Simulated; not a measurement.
**[GeH3]− (SMILES [GeH3-]) at CCSD/STO-3G**

What is the vertical singlet–triplet gap of [GeH3]− at CCSD/STO-3G? 

The results are computed with an electronic-structure code.

3 further runs of the same task are left out: 2 that didn't finish, 1 set aside as unsound or not needed.

## (1) The molecule

[GeH3]− has 4 atoms, charge -1, and is taken as a singlet. As SMILES, `[GeH3-]`. Geometry: a GFN2-xTB relaxation, a rough one for these elements and not checked as a minimum.

Bond lengths: Ge1–H2 1.750 Å, Ge1–H3 1.752 Å, Ge1–H4 1.758 Å. Angles: H2–Ge1–H3 89.2°, H2–Ge1–H4 89.5°, H3–Ge1–H4 89.4°.

## (2) The energy at CCSD/STO-3G

File job.yaml:

```yaml
basis:
  gaussian: {orbitals: STO-3G}
crystal:
  periodic: [false, false, false]
  atoms:
    - {symbol: Ge, position_ang: [0.468920, -0.274960, -0.542070]}
    - {symbol: H, position_ang: [0.935040, 0.154290, 1.089240]}
    - {symbol: H, position_ang: [-0.940860, -1.090590, 0.102250]}
    - {symbol: H, position_ang: [-0.463100, 1.211260, -0.649430]}
total_charge: -1
magnetization: {spin_polarized: false}
correlation: {method: ccsd, frozen_orbitals: {Ge: 9, H: 0}}
accuracy: high
scf: {omitted_lower_state_checks: [cluster_reference, increment]}
```

Command:

```sh
$ dft run job.yaml --threads 1 --pin off --max-ram 2610MiB --events-out events.jsonl --progress --plain --runs-dir runs
```

Standard output:

```text
Warning: RAYON_NUM_THREADS=1 ignored (pool sized by the plan → 1); use --threads N
Functional definition: HF
  name "HF"
  exchange = exact_x
  correlation = 0
these checks for a lower state are left out or cut short: cluster_reference, increment
256 factors; integrals over basis functions are off by at most 1.2e-8 eV
mean field evaluation 1: about -55871.2013 eV, gradient 5.3e0 eV
mean field evaluation 2: about -55871.2125 eV, gradient 5.2e0 eV
mean field evaluation 4: about -55871.4143 eV, gradient 4.2e-1 eV
mean field evaluation 8: about -55871.4158 eV, gradient 3.1e-7 eV
mean field -55871.41581928 eV, -2053.2366603525 hartree, gradient 3.8e-8 eV, S^2 0.000000; 0 other end points of the search recorded, 0 dependent functions left out
9 core orbitals not correlated: weight in the atoms' cores, before any rotation towards them, 1.000 or more for the frozen orbitals, at most 0.000 for the correlated occupied ones
reference -55871.41581928 eV, -2053.2366603525 hartree; 9, 9 occupied and 3, 3 virtual orbitals, 256 factors
second order -1.23041200 eV of doubles, -0.00000000 eV of singles
cycle   1  -1.62997232 eV  change   -4.0e-1 eV  update   6.3e-2
cycle   2  -1.87847361 eV  change   -2.5e-1 eV  update   2.7e-2
cycle   3  -1.88410657 eV  change   -5.6e-3 eV  update   4.9e-3
cycle   4  -1.88609546 eV  change   -2.0e-3 eV  update   1.8e-3
cycle   5  -1.88668301 eV  change   -5.9e-4 eV  update   4.6e-4
cycle   6  -1.88646251 eV  change    2.2e-4 eV  update   6.7e-5
cycle   7  -1.88649080 eV  change   -2.8e-5 eV  update   1.9e-5
cycle   8  -1.88649791 eV  change   -7.1e-6 eV  update   8.6e-6
cycle   9  -1.88649161 eV  change    6.3e-6 eV  update   2.3e-6
cycle  10  -1.88649179 eV  change   -1.8e-7 eV  update   5.2e-7
cycle  11  -1.88649188 eV  change   -8.4e-8 eV  update   1.1e-7
cycle  12  -1.88649191 eV  change   -3.1e-8 eV  update   4.4e-8
cycle  13  -1.88649188 eV  change    2.6e-8 eV  update   2.0e-8
cycle  14  -1.88649149 eV  change    3.9e-7 eV  update   8.9e-8
cycle  15  -1.88649128 eV  change    2.1e-7 eV  update   3.5e-8
cycle  16  -1.88649127 eV  change    6.3e-9 eV  update   7.8e-9
cycle  17  -1.88649127 eV  change   -1.1e-9 eV  update   3.6e-9
cycle  18  -1.88649127 eV  change   2.5e-10 eV  update  7.6e-10
Total energy: -55873.30231055 eV, -2053.3059876281 hartree
Checks for a lower state left out: cluster_reference, increment
```

It took 0.14 s on 1 thread of Intel Xeon Platinum 8559C (Emerald Rapids), shared host.

## (3) The triplet at the same level

File input.yaml:

```yaml
crystal:
  periodic: [false, false, false]
  atoms:
    - symbol: Ge
      position_ang: [0.468920, -0.274960, -0.542070]
    - symbol: H
      position_ang: [0.935040, 0.154290, 1.089240]
    - symbol: H
      position_ang: [-0.940860, -1.090590, 0.102250]
    - symbol: H
      position_ang: [-0.463100, 1.211260, -0.649430]
basis:
  gaussian: {orbitals: STO-3G}
total_charge: -1
magnetization: {spin_polarized: true, initial_magnetization: 2}
correlation: {method: ccsd, frozen_orbitals: {Ge: 9, H: 0}}
accuracy: high
scf: {omitted_lower_state_checks: [cluster_reference, increment]}
```

Command:

```sh
$ dft run input.yaml --threads 1 --pin off --max-ram 2610MiB --events-out events.jsonl --progress --plain --runs-dir runs
```

Standard output:

```text
Warning: RAYON_NUM_THREADS=1 ignored (pool sized by the plan → 1); use --threads N
[... 4 set-up lines as earlier in the session ...]
these checks for a lower state are left out or cut short: cluster_reference, increment
256 factors; integrals over basis functions are off by at most 1.2e-8 eV
mean field evaluation 1: about -55863.9550 eV, gradient 5.0e0 eV
mean field evaluation 2: about -55864.0162 eV, gradient 4.9e0 eV
mean field evaluation 4: about -55864.5323 eV, gradient 9.3e-1 eV
mean field evaluation 8: about -55864.6519 eV, gradient 3.8e-1 eV
mean field evaluation 16: about -55864.7008 eV, gradient 7.3e-7 eV
mean field evaluation 32: about -55864.6814 eV, gradient 9.7e-1 eV
mean field -55864.70080797 eV, -2052.9898882388 hartree, gradient 1.6e-8 eV, S^2 2.024701; 6 other end points of the search recorded, 0 dependent functions left out
9 core orbitals not correlated: weight in the atoms' cores, before any rotation towards them, 1.000 or more for the frozen orbitals, at most 0.000 for the correlated occupied ones
reference -55864.70080797 eV, -2052.9898882388 hartree; 10, 8 occupied and 2, 4 virtual orbitals, 256 factors
second order -0.84237189 eV of doubles, -0.00000000 eV of singles
cycle   1  -1.15687293 eV  change   -3.1e-1 eV  update   6.1e-2
cycle   2  -1.39438505 eV  change   -2.4e-1 eV  update   3.3e-2
cycle   3  -1.41831769 eV  change   -2.4e-2 eV  update   1.5e-2
cycle   4  -1.43789061 eV  change   -2.0e-2 eV  update   1.1e-2
cycle   5  -1.45058990 eV  change   -1.3e-2 eV  update   8.2e-3
cycle   6  -1.45879877 eV  change   -8.2e-3 eV  update   6.2e-3
cycle   7  -1.46896375 eV  change   -1.0e-2 eV  update   3.2e-3
cycle   8  -1.46991294 eV  change   -9.5e-4 eV  update   1.4e-3
cycle   9  -1.46909029 eV  change    8.2e-4 eV  update   7.5e-4
cycle  10  -1.46983283 eV  change   -7.4e-4 eV  update   4.5e-4
cycle  11  -1.46999537 eV  change   -1.6e-4 eV  update   3.2e-4
cycle  12  -1.46992285 eV  change    7.3e-5 eV  update   2.7e-4
cycle  13  -1.46985584 eV  change    6.7e-5 eV  update   2.5e-4
cycle  14  -1.46996326 eV  change   -1.1e-4 eV  update   2.4e-4
cycle  15  -1.46999506 eV  change   -3.2e-5 eV  update   2.3e-4
cycle  16  -1.46992185 eV  change    7.3e-5 eV  update   1.9e-4
cycle  17  -1.47010783 eV  change   -1.9e-4 eV  update   1.9e-4
cycle  18  -1.47012976 eV  change   -2.2e-5 eV  update   8.1e-5
cycle  19  -1.47008967 eV  change    4.0e-5 eV  update   3.2e-5
cycle  20  -1.47004948 eV  change    4.0e-5 eV  update   2.0e-5
cycle  21  -1.47005093 eV  change   -1.4e-6 eV  update   1.1e-5
cycle  22  -1.47006405 eV  change   -1.3e-5 eV  update   5.4e-6
cycle  23  -1.47006898 eV  change   -4.9e-6 eV  update   2.7e-6
cycle  24  -1.47007102 eV  change   -2.0e-6 eV  update   1.7e-6
cycle  25  -1.47007113 eV  change   -1.1e-7 eV  update   8.5e-7
cycle  26  -1.47007154 eV  change   -4.1e-7 eV  update   4.6e-7
cycle  27  -1.47007191 eV  change   -3.6e-7 eV  update   2.3e-7
cycle  28  -1.47007194 eV  change   -3.2e-8 eV  update   1.0e-7
cycle  29  -1.47007189 eV  change    4.9e-8 eV  update   5.3e-8
cycle  30  -1.47007188 eV  change    1.1e-8 eV  update   3.1e-8
cycle  31  -1.47007188 eV  change   -4.8e-9 eV  update   2.7e-8
cycle  32  -1.47007190 eV  change   -1.5e-8 eV  update   2.6e-8
cycle  33  -1.47007191 eV  change   -8.4e-9 eV  update   2.4e-8
cycle  34  -1.47007190 eV  change    7.7e-9 eV  update   2.1e-8
cycle  35  -1.47007188 eV  change    1.5e-8 eV  update   1.6e-8
cycle  36  -1.47007188 eV  change    7.3e-9 eV  update   1.1e-8
cycle  37  -1.47007187 eV  change    2.2e-9 eV  update   6.2e-9
cycle  38  -1.47007187 eV  change    1.9e-9 eV  update   3.6e-9
cycle  39  -1.47007187 eV  change    2.2e-9 eV  update   2.4e-9
cycle  40  -1.47007187 eV  change    1.8e-9 eV  update   1.7e-9
cycle  41  -1.47007187 eV  change    1.2e-9 eV  update   1.1e-9
cycle  42  -1.47007187 eV  change   8.7e-10 eV  update  7.1e-10
cycle  43  -1.47007187 eV  change   7.4e-10 eV  update  4.3e-10
Total energy: -55866.17087984 eV, -2053.0439123834 hartree
Checks for a lower state left out: cluster_reference, increment
```

Wall time 0.34 s (1 thread of Intel Xeon Platinum 8559C (Emerald Rapids), shared host).

## (4) What came out

Level: CCSD/STO-3G, 9 core orbitals frozen.

| quantity | value |
| --- | --- |
| singlet: total energy | -2053.30599 Eh |
| singlet: correlation energy (9 core orbitals frozen) | -69.3 mEh |
| singlet: T1 diagnostic | 0.008 |
| triplet: total energy | -2053.04391 Eh |
| triplet: correlation energy (9 core orbitals frozen) | -54.0 mEh |
| triplet: ⟨S²⟩ of the reference determinant | 2.025 |
| triplet: T1 diagnostic | 0.021 |
| vertical energy of the triplet above the singlet | 7.131 eV |

**Reading.** At this shape the triplet lies 7.13 eV (688 kJ/mol) above the singlet. For an anion a state so high probably lies above electron detachment. In a minimal basis such a difference can be off by several eV, whatever the method.
